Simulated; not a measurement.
# C2H9NSi: molecular dynamics, part 2 of 2

Aim: follow the molecule's vibrations and see whether its bonds hold. The start is relaxed first. Runs: 250 steps of 0.5 fs under a Nosé-Hoover thermostat at 500 K; 250 steps of 1 fs under a Langevin thermostat at 700 K. SMILES of the start: CN(C)[SiH3].

RKS PBE-D4/6-31G.

## Step 8: Run 2

250 steps of 1 fs under a Langevin thermostat at 700 K, starting from the last frame of an earlier run, with new velocities.

Input file input.yaml:

```yaml
crystal:
  periodic: [false, false, false]
  atoms:
    - { symbol: Si, position_ang: [0.011674, -0.067125, 0.026739] }
    - { symbol: "N", position_ang: [0.033503, -0.032622, 1.83319] }
    - { symbol: C, position_ang: [-1.248706, -0.290887, 2.480569] }
    - { symbol: H, position_ang: [-2.100397, 0.263842, 2.003234] }
    - { symbol: H, position_ang: [-1.537998, -1.313551, 2.452364] }
    - { symbol: H, position_ang: [-1.182689, 0.10541, 3.50839] }
    - { symbol: C, position_ang: [1.249391, 0.326769, 2.523929] }
    - { symbol: H, position_ang: [1.973431, -0.557136, 2.598749] }
    - { symbol: H, position_ang: [1.81426, 1.169143, 2.004344] }
    - { symbol: H, position_ang: [0.966761, 0.707074, 3.534393] }
    - { symbol: H, position_ang: [0.875561, 1.054983, -0.324938] }
    - { symbol: H, position_ang: [-1.475109, -0.098655, -0.197775] }
    - { symbol: H, position_ang: [0.571092, -1.356301, -0.787725] }
basis:
  gaussian: { orbitals: "6-31G" }
hamiltonian:
  xc: pbe
  dispersion: d4
md:
  timestep: 1.0
  n_steps: 250
  ensemble: nvt_langevin
  temperature: 700.0
  initial_velocities: maxwell_boltzmann
  seed: 334682
  friction: 0.05
```

The run is started by

```
$ dft run input.yaml --threads 1 --pin off --max-ram 2048MiB --backend cpu --events-out ev --progress --plain --runs-dir out
```

The program printed (excerpt; [...] marks lines left out):

```text
Warning: RAYON_NUM_THREADS=1 ignored (pool sized by the plan → 1); use --threads N
[...]
Functional definition: PBE
[...]
878 factors; integrals over basis functions are off by at most 1.6e-4 eV
[...]
mean field -11576.06144769 eV, -425.4124116664 hartree, gradient 4.3e-5 eV, S^2 0.000000; 0 other end points of the search recorded, 0 dependent functions left out
[...]
reference -11576.06147900 eV, -425.4124128170 hartree; 21, 21 occupied and 37, 37 virtual orbitals, 878 factors
md step     0: t =     0.00 fs  T =   646.2 K  F+E_penalty+E_count = -11576.30828320 eV  E_kin = 1.085784 eV  (25 SCF iters)
[...]
md step    18: t =    18.00 fs  T =   581.4 K  F+E_penalty+E_count = -11576.01431950 eV  E_kin = 0.976892 eV  (24 SCF iters, 3 dispersion substeps)
[...]
md step    36: t =    36.00 fs  T =   681.3 K  F+E_penalty+E_count = -11575.78162891 eV  E_kin = 1.144876 eV  (24 SCF iters, 3 dispersion substeps)
[...]
md step    54: t =    54.00 fs  T =   608.6 K  F+E_penalty+E_count = -11575.71705399 eV  E_kin = 1.022698 eV  (23 SCF iters, 3 dispersion substeps)
[...]
md step    72: t =    72.00 fs  T =   558.1 K  F+E_penalty+E_count = -11575.59497601 eV  E_kin = 0.937757 eV  (24 SCF iters, 3 dispersion substeps)
md step    73: t =    73.00 fs  T =   606.0 K  F+E_penalty+E_count = -11575.64043349 eV  E_kin = 1.018305 eV  (24 SCF iters, 3 dispersion substeps)
```

## Step 9: More of the same log: dynamics from the last frame of an earlier run

The log, continued (excerpt; [...] marks lines left out):

```text
md step    74: t =    74.00 fs  T =   597.4 K  F+E_penalty+E_count = -11575.62634929 eV  E_kin = 1.003781 eV  (23 SCF iters, 3 dispersion substeps)
[...]
md step    99: t =    99.00 fs  T =   569.1 K  F+E_penalty+E_count = -11575.07034965 eV  E_kin = 0.956379 eV  (24 SCF iters, 3 dispersion substeps)
[...]
md step   124: t =   124.00 fs  T =   672.6 K  F+E_penalty+E_count = -11575.62713496 eV  E_kin = 1.130281 eV  (24 SCF iters, 3 dispersion substeps)
[...]
md step   149: t =   149.00 fs  T =   651.1 K  F+E_penalty+E_count = -11575.56199847 eV  E_kin = 1.094113 eV  (24 SCF iters, 5 dispersion substeps)
[...]
md step   172: t =   172.00 fs  T =   575.2 K  F+E_penalty+E_count = -11575.99912206 eV  E_kin = 0.966498 eV  (24 SCF iters, 5 dispersion substeps)
md step   173: t =   173.00 fs  T =   535.3 K  F+E_penalty+E_count = -11575.85414567 eV  E_kin = 0.899519 eV  (24 SCF iters, 5 dispersion substeps)
```

## Step 10: More of the same log: dynamics from the last frame of an earlier run

Output, continued (excerpt; [...] marks lines left out):

```text
md step   174: t =   174.00 fs  T =   498.4 K  F+E_penalty+E_count = -11575.84980338 eV  E_kin = 0.837430 eV  (24 SCF iters, 5 dispersion substeps)
[...]
md step   193: t =   193.00 fs  T =   591.2 K  F+E_penalty+E_count = -11576.10971760 eV  E_kin = 0.993464 eV  (23 SCF iters, 3 dispersion substeps)
[...]
md step   212: t =   212.00 fs  T =   418.8 K  F+E_penalty+E_count = -11575.76635380 eV  E_kin = 0.703775 eV  (24 SCF iters, 3 dispersion substeps)
[...]
md step   231: t =   231.00 fs  T =   679.5 K  F+E_penalty+E_count = -11575.83323241 eV  E_kin = 1.141735 eV  (24 SCF iters, 3 dispersion substeps)
[...]
md step   249: t =   249.00 fs  T =   601.7 K  F+E_penalty+E_count = -11576.27375749 eV  E_kin = 1.011134 eV  (24 SCF iters, 3 dispersion substeps)
[...]
Atom 3 at    -0.984584     1.093423     3.683190 Å, force     0.724906    -0.545028     0.430259 eV/Å
Atom 4 at    -2.177080     0.146860     2.961238 Å, force     0.610046    -0.299376    -0.755120 eV/Å
Atom 5 at    -0.807688    -0.776289     3.525291 Å, force     0.477301    -0.761063     1.448866 eV/Å
Atom 6 at     1.118455     0.683219     2.079193 Å, force     0.630330    -1.388248     0.518694 eV/Å
Atom 7 at     1.739378     0.701479     1.137066 Å, force    -0.701612     0.209430     0.401025 eV/Å
Atom 8 at     1.253322     1.676339     2.626869 Å, force    -0.130821    -1.072074    -0.302654 eV/Å
Atom 9 at     1.511909    -0.244923     2.629838 Å, force     0.465070     1.458009     0.159892 eV/Å
Atom 10 at    -0.635422     1.373823    -0.694649 Å, force    -0.083760    -0.620655     0.407955 eV/Å
Atom 11 at    -2.217006    -0.451343     0.209893 Å, force     0.724207     0.240792    -0.132184 eV/Å
Atom 12 at     0.174441    -0.933234    -0.460852 Å, force     0.184761    -0.268386    -0.240094 eV/Å
Dipole moment:     0.067015     0.013655     0.199462 e Å
```

Run time: 12 min. Hardware: 1 thread of Arm Neoverse V1, shared host; peak memory 0.11 GiB.

## Step 11: What the atoms did

One step in 13; energies are changes from step 0:

```csv
time (fs),T (K),potential energy change (meV/atom)
0.0,646,0.0
13.0,422,22.3
26.0,702,24.0
39.0,916,20.7
52.0,736,25.8
65.0,527,33.1
78.0,729,46.8
91.0,833,59.9
104.0,799,41.3
117.0,661,59.6
130.0,954,68.8
143.0,605,81.8
156.0,600,46.8
169.0,690,7.4
182.0,655,13.1
195.0,696,2.1
208.0,612,-0.3
221.0,815,5.0
234.0,598,36.6
247.0,660,6.0
250.0,640,6.1
```

time (fs), T (K) and a bar:
```
      0.0        646 ############
     11.0        437 
     22.0        558 #######
     33.0        613 ##########
     43.0        647 ############
     54.0        609 ##########
     65.0        527 #####
     76.0        637 ###########
     87.0        698 ##############
     98.0        683 ##############
    109.0        716 ###############
    120.0        816 #####################
    130.0        954 #############################
    141.0        978 ##############################
    152.0        554 ######
    163.0        496 ###
    174.0        498 ###
    185.0        451 #
    196.0        768 ##################
    207.0        625 ##########
    217.0        832 ######################
    228.0        783 ###################
    239.0        531 #####
    250.0        640 ###########
```

## Step 12: Positions and forces

Extended XYZ, with forces in eV/Å:

```xyz
13
time_fs=31.0 T=628 dE=0.3774
Si   -0.141   -0.095    0.088    0.308   -1.831   -1.245
N     0.058   -0.116    1.825    0.810    0.383   -0.019
C    -1.138   -0.178    2.601   -0.560   -2.143    1.075
H    -1.869    0.588    2.394   -0.808    0.597   -0.306
H    -1.624   -1.212    2.588    0.046    0.819   -0.634
H    -0.954   -0.151    3.664    0.600    0.560    1.021
C     1.376    0.370    2.436   -2.260   -0.445   -1.897
H     1.986   -0.524    2.610    0.566    0.358    0.264
H     1.821    1.159    1.774    0.184   -0.656    0.266
H     0.972    0.865    3.288    0.531    0.510    1.648
H     0.518    1.170   -0.297    0.115    0.752   -0.747
H    -1.613   -0.379   -0.458    0.978    0.446    0.581
H     0.758   -1.266   -0.500   -0.509    0.650   -0.007
13
time_fs=62.0 T=609 dE=0.4568
Si   -0.183   -0.143   -0.048   -1.049   -0.332    0.133
N    -0.012   -0.154    1.781    1.282    0.967   -0.300
C    -1.164    0.155    2.672   -0.682    0.649   -2.713
H    -1.861    0.985    2.313    0.565   -0.387    0.015
H    -1.821   -0.683    2.863   -0.115   -0.863   -0.002
H    -0.762    0.492    3.564    0.890    0.681    2.439
C     1.352    0.604    2.106   -1.454   -2.678   -0.063
H     2.052   -0.253    2.318   -0.122    1.007    0.357
H     1.709    1.111    1.220    0.264    0.552   -0.665
H     1.235    1.343    2.902    0.006   -0.091    0.420
H    -0.038    1.405   -0.357    0.079   -0.846   -0.468
H    -1.639   -0.653   -0.358    0.679    0.386    0.095
H     0.728   -1.151   -0.900   -0.343    0.956    0.752
13
time_fs=94.0 T=747 dE=0.9545
Si   -0.323   -0.110   -0.146    0.105   -0.645    0.441
N    -0.006   -0.093    1.624   -1.225   -0.055    1.720
C    -1.038    0.167    2.666    0.708    1.936   -1.528
H    -1.537    1.119    2.441   -0.832    0.176   -0.203
H    -1.726   -0.533    3.034   -1.253   -1.916   -0.172
H    -0.446    0.454    3.489    0.539    0.098    1.829
C     1.245    0.423    2.175    2.415   -1.975   -1.525
H     2.036   -0.422    2.156   -0.900    0.308    1.748
H     1.764    0.870    1.375    0.741    2.203   -1.522
H     1.263    1.133    3.044   -0.258   -0.857   -0.484
H    -0.471    1.353   -0.639   -0.069   -0.394   -0.296
H    -1.585   -1.020   -0.374    0.634    0.673   -0.004
H     0.947   -0.806   -0.739   -0.606    0.448   -0.004
13
time_fs=125.0 T=779 dE=0.6724
Si   -0.506   -0.029   -0.132    0.761   -1.272    2.229
N    -0.058   -0.118    1.742   -1.937   -0.236   -1.448
C    -1.135    0.281    2.691    2.069    0.683    2.831
H    -1.238    1.389    2.651   -1.199    0.009   -0.174
H    -2.087   -0.318    2.901    1.085    0.556   -1.217
H    -0.574    0.233    3.737   -1.049   -0.306   -1.228
C     1.326    0.397    2.116   -1.337   -2.169   -3.214
H     1.885   -0.545    1.798    0.596    1.390    0.887
H     1.585    1.254    1.451    0.379    0.044    0.615
H     1.273    0.626    3.152    0.648    0.241    1.250
H    -0.365    1.361   -0.646    0.079    0.526   -0.423
H    -1.899   -0.578   -0.368    0.028    0.128    0.115
H     0.497   -1.024   -0.724   -0.122    0.406   -0.222
13
time_fs=156.0 T=600 dE=0.6084
Si   -0.665   -0.041    0.058   -0.453   -0.111   -0.705
N    -0.113   -0.023    1.724   -0.333    0.108    0.257
C    -1.156    0.271    2.663    1.067    0.954    3.156
H    -1.645    1.257    2.767    0.813    1.068   -0.582
H    -2.032   -0.278    2.794   -1.718   -2.520   -1.116
H    -0.690    0.059    3.663   -0.223    0.506   -0.130
C     1.183    0.427    2.152    2.956   -1.646   -2.180
H     1.955   -0.382    1.887   -0.672    0.267    0.429
H     1.723    1.268    1.641   -1.075    0.560    0.141
H     1.270    0.540    3.205   -0.201    0.331    1.339
H    -0.831    1.415   -0.246   -0.178    0.419   -0.662
H    -1.980   -0.740    0.160   -0.431    0.010   -0.101
H     0.061   -0.776   -1.042    0.448    0.053    0.154
13
time_fs=188.0 T=657 dE=0.0818
Si   -0.656    0.045    0.097    1.343   -0.270   -0.051
N    -0.028    0.067    1.812   -1.444   -0.003   -0.066
C    -1.093    0.237    2.807    2.164    0.785    0.789
H    -1.327    1.279    2.987   -0.871    0.919   -0.278
H    -1.892   -0.389    2.563   -1.952   -0.867   -0.476
H    -0.741   -0.060    3.791    0.414   -0.639    0.580
C     1.262    0.616    2.146    1.773   -0.563   -0.448
H     1.953    0.139    1.444    0.466   -0.025   -0.556
H     1.442    1.714    1.978   -0.441   -0.225    0.628
H     1.726    0.235    3.116   -1.107    0.682   -0.376
H    -0.783    1.378   -0.627   -0.274    0.141    0.129
H    -1.802   -0.874   -0.161   -0.629    0.091    0.438
H     0.388   -0.700   -0.664    0.558   -0.026   -0.313
13
time_fs=219.0 T=869 dE=0.2377
Si   -0.579    0.058    0.095   -2.406    1.642    1.586
N    -0.125    0.214    1.874    0.956    0.797   -1.369
C    -1.006    0.209    3.029   -1.935    2.185   -1.218
H    -1.157    1.253    3.480    0.098   -0.586   -0.436
H    -2.081   -0.116    2.744    1.657   -0.105    0.535
H    -0.507   -0.337    3.782    0.176   -1.420    1.468
C     1.274    0.746    2.073   -1.838    0.539    0.729
H     1.835    0.277    1.351    1.779   -1.102   -2.479
H     1.527    1.842    2.015   -0.878   -0.310    0.152
H     1.718    0.340    2.960    0.064   -0.179    1.437
H    -0.722    1.452   -0.666    0.135   -0.732    0.357
H    -2.006   -0.610    0.016    0.833    0.294    0.101
H     0.399   -0.713   -0.586    1.357   -1.024   -0.863
13
time_fs=250.0 T=640 dE=0.0797
Si   -0.736    0.064    0.193   -1.560    0.422   -0.949
N    -0.287    0.286    1.858    0.440    1.347   -0.273
C    -1.056    0.160    3.077   -1.781    1.278   -0.715
H    -0.985    1.093    3.683    0.725   -0.545    0.430
H    -2.177    0.147    2.961    0.610   -0.299   -0.755
H    -0.808   -0.776    3.525    0.477   -0.761    1.449
C     1.119    0.683    2.079    0.630   -1.388    0.519
H     1.739    0.702    1.137   -0.702    0.209    0.401
H     1.253    1.676    2.627   -0.131   -1.072   -0.303
H     1.512   -0.245    2.630    0.465    1.458    0.160
H    -0.635    1.374   -0.695   -0.084   -0.621    0.408
H    -2.217   -0.451    0.210    0.724    0.241   -0.132
H     0.174   -0.933   -0.461    0.185   -0.268   -0.240
```

Reading of run 2. Against a set 700 K the second half averages 641 K with a spread of 152 K. No bond forms or breaks.

## Step 13: What came out

This closing draws on all 2 parts.

| quantity | value |
| --- | --- |
| relaxation of the start | 6 moves, 0.224 eV lower |
| run 1: length | 250 steps of 0.5 fs |
| run 1: temperature, first and last step | 500 and 326 K |
| run 1: temperature, second half | mean 318 K, from 221 to 395 K |
| run 1: potential energy, second half | +33 meV/atom from this run's first step |
| run 1: largest change of the conserved energy | 0.30 meV/atom |
| run 1: bonds formed or broken | 0 |
| run 2: length | 250 steps of 1 fs |
| run 2: temperature, first and last step | 646 and 640 K |
| run 2: temperature, second half | mean 641 K, from 399 to 1098 K |
| run 2: potential energy, second half | +34 meV/atom from this run's first step |
| run 2: bonds formed or broken | 0 |

In words: Mean temperatures of the second halves: 318 K, 641 K. No bond formed or broke in any run. Averages from a run of 250 fs with 13 atoms are rough. The nuclei move classically, without zero-point motion, which matters most for hydrogen. In so small a basis the energies are only a sketch.
